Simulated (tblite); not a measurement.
**BH2SCl3 (SMILES S->B(Cl)(Cl)Cl) at GFN2-xTB**

What is the electrostatic solvation energy at fixed shape (ddCOSMO, ε = 8.93) of BH2SCl3 at GFN2-xTB? Input form: a Python script.

The calculation is run with tblite 0.8.0.

4 further runs of the same task are left out: 4 set aside as unsound or not needed.

## Step 1: The molecule

BH2SCl3 has 7 atoms, charge 0, and is taken as a singlet. SMILES: `S->B(Cl)(Cl)Cl`. Geometry: relaxed at GFN1-xTB.

Bond lengths: B1–S2 2.124 Å, B1–Cl5 1.796 Å, B1–Cl6 1.814 Å, B1–Cl7 1.796 Å, S2–H3 1.320 Å, S2–H4 1.320 Å. Angles: S2–B1–Cl5 102.6°, S2–B1–Cl6 102.5°, S2–B1–Cl7 102.6°, Cl5–B1–Cl6 114.9°, Cl5–B1–Cl7 116.3°, Cl6–B1–Cl7 114.9°, B1–S2–H3 96.8°, B1–S2–H4 96.8°, H3–S2–H4 94.0°.

## Step 2: A calculation of the kind “dissociation” at GFN2-xTB

start.xyz

```xyz
7

B      0.131550    -0.225020    -0.786410
S      0.134640    -0.220490     1.337500
H      0.511480     1.034890     1.491380
H     -1.147760     0.048460     1.494260
Cl     1.883910    -0.210570    -1.181750
Cl    -0.754090     1.308470    -1.181430
Cl    -0.759730    -1.735740    -1.173550
```

xtb_job.py

```python
import json
import numpy as np
from tblite.interface import Calculator
from tblite.interface import symbols_to_numbers

symbols = list(map(str, np.loadtxt("start.xyz", skiprows=2, usecols=0, dtype=str, ndmin=1)))
numbers = np.array(symbols_to_numbers(symbols))
positions = np.loadtxt("start.xyz", skiprows=2, usecols=(1, 2, 3), ndmin=2) / 0.529177210903

def run(atoms, charge, uhf):
    calculator = Calculator("GFN2-xTB", numbers[atoms], positions[atoms], charge=charge, uhf=uhf)
    calculator.set("verbosity", 0)
    calculator.add("spin-polarization", 1.0)
    return calculator.singlepoint()

result = run(list(range(len(numbers))), 0, 0)
a, b = [0, 1, 2, 3, 4, 5], [6]  # atoms on either side of the bond
channels = [[0, 1, 0, 1], [1, 0, -1, 0], [-1, 0, 1, 0]]  # charge and unpaired electrons of a, then of b
print(f"whole molecule: E = {result.get('energy'):.8f} Eh")
print("fragment a:", " ".join(symbols[i] for i in a), "  fragment b:", " ".join(symbols[i] for i in b))
de = []
for qa, na, qb, nb in channels:
    ea, eb = run(a, qa, na).get("energy"), run(b, qb, nb).get("energy")
    de.append(float(ea + eb - result.get("energy")))
    print(f"a({qa:+d}, {na}) + b({qb:+d}, {nb}): E(a) = {ea:.6f}, E(b) = {eb:.6f} Eh, snapping energy {de[-1] * 2625.4996:.3f} kJ/mol")
out = {k: np.asarray(result.get(k)).tolist() for k in ("energy", "gradient", "charges", "dipole", "orbital-energies", "orbital-occupations")}
out.update(symbols=symbols, positions=(positions * 0.529177210903).tolist(), snap=de)
json.dump(out, open("results.json", "w"))
```

Run with:

```
$ python xtb_job.py
```

Log:

```text
whole molecule: E = -19.22052837 Eh
fragment a: B S H H Cl Cl   fragment b: Cl
a(+0, 1) + b(+0, 1): E(a) = -14.571699, E(b) = -4.490550 Eh, snapping energy 415.562 kJ/mol
a(+1, 0) + b(-1, 0): E(a) = -14.136439, E(b) = -4.785134 Eh, snapping energy 784.906 kJ/mol
a(-1, 0) + b(+1, 0): E(a) = -14.758770, E(b) = -3.807409 Eh, snapping energy 1717.994 kJ/mol
```

Wall time 0.67 s (1 thread of Intel Xeon at 2.50GHz (Skylake/Cascade Lake), shared host); peak memory 0.07 GiB.

## Step 3: A calculation of the kind “dissociation” at GFN2-xTB (ddCOSMO ε = 8.93)

run.py

```python
import json
import numpy as np
from tblite.interface import Calculator

symbols = ["B", "S", "H", "H", "Cl", "Cl", "Cl"]
numbers = np.array([5, 16, 1, 1, 17, 17, 17])
positions = np.array([
    [0.131550, -0.225020, -0.786410],
    [0.134640, -0.220490, 1.337500],
    [0.511480, 1.034890, 1.491380],
    [-1.147760, 0.048460, 1.494260],
    [1.883910, -0.210570, -1.181750],
    [-0.754090, 1.308470, -1.181430],
    [-0.759730, -1.735740, -1.173550],
]) / 0.529177210903

def run(atoms, charge, uhf):
    xtb = Calculator("GFN2-xTB", numbers[atoms], positions[atoms], charge=charge, uhf=uhf)
    xtb.set("verbosity", 0)
    xtb.add("spin-polarization", 1.0)
    xtb.add("ddX-solvation", 8.93, "cosmo")
    return xtb.singlepoint()

sp = run(list(range(len(numbers))), 0, 0)
a, b = [0, 1, 2, 3, 5, 6], [4]  # atoms on either side of the bond
channels = [[0, 1, 0, 1], [1, 0, -1, 0], [-1, 0, 1, 0]]  # charge and unpaired electrons of a, then of b
print(f"whole molecule: E = {sp.get('energy'):.8f} Eh")
print("fragment a:", " ".join(symbols[i] for i in a), "  fragment b:", " ".join(symbols[i] for i in b))
de = []
for qa, na, qb, nb in channels:
    ea, eb = run(a, qa, na).get("energy"), run(b, qb, nb).get("energy")
    de.append(float(ea + eb - sp.get("energy")))
    print(f"a({qa:+d}, {na}) + b({qb:+d}, {nb}): E(a) = {ea:.6f}, E(b) = {eb:.6f} Eh, snapping energy {de[-1] * 2625.4996:.3f} kJ/mol")
out = {k: np.asarray(sp.get(k)).tolist() for k in ("energy", "gradient", "charges", "dipole", "orbital-energies", "orbital-occupations")}
out.update(symbols=symbols, positions=(positions * 0.529177210903).tolist(), snap=de)
json.dump(out, open("results.json", "w"))
```

Run with:

```
$ python run.py
```

Log:

```text
whole molecule: E = -19.23855586 Eh
fragment a: B S H H Cl Cl   fragment b: Cl
a(+0, 1) + b(+0, 1): E(a) = -14.586279, E(b) = -4.490550 Eh, snapping energy 424.614 kJ/mol
a(+1, 0) + b(-1, 0): E(a) = -14.226790, E(b) = -4.893671 Eh, snapping energy 310.057 kJ/mol
a(-1, 0) + b(+1, 0): E(a) = -14.842698, E(b) = -3.915946 Eh, snapping energy 1260.008 kJ/mol
```

Run time: 3.3 s. Hardware: 1 thread of Intel Xeon at 2.50GHz (Skylake/Cascade Lake), shared host; peak memory 0.07 GiB.

## Step 4: What came out

Level: GFN2-xTB.

| quantity | value |
| --- | --- |
| gas phase: total energy | -19.22053 Eh |
| gas phase: dipole moment | 4.21 D |
| gas phase: HOMO energy | -11.77 eV |
| gas phase: LUMO energy | -7.16 eV |
| gas phase: HOMO–LUMO gap | 4.61 eV |
| gas phase: largest force on an atom | 0.874 eV/Å |
| ddCOSMO, ε = 8.93: total energy | -19.23856 Eh |
| ddCOSMO, ε = 8.93: dipole moment | 4.85 D |
| ddCOSMO, ε = 8.93: HOMO energy | -11.75 eV |
| ddCOSMO, ε = 8.93: LUMO energy | -6.20 eV |
| ddCOSMO, ε = 8.93: HOMO–LUMO gap | 5.55 eV |
| ddCOSMO, ε = 8.93: largest force on an atom | 0.704 eV/Å |
| energy change from gas to solvent at fixed shape | -0.491 eV |

In words: The solvent model (ddCOSMO, ε = 8.93) lowers the energy by 0.49 eV (−11.3 kcal/mol) at the same shape. It holds the electrostatic part alone, without cavity or dispersion terms. The largest force (ddCOSMO, ε = 8.93) is 0.70 eV/Å: the shape isn't a stationary point for this species at this level. The largest force (gas phase) is 0.87 eV/Å: the shape isn't a stationary point for this species at this level.
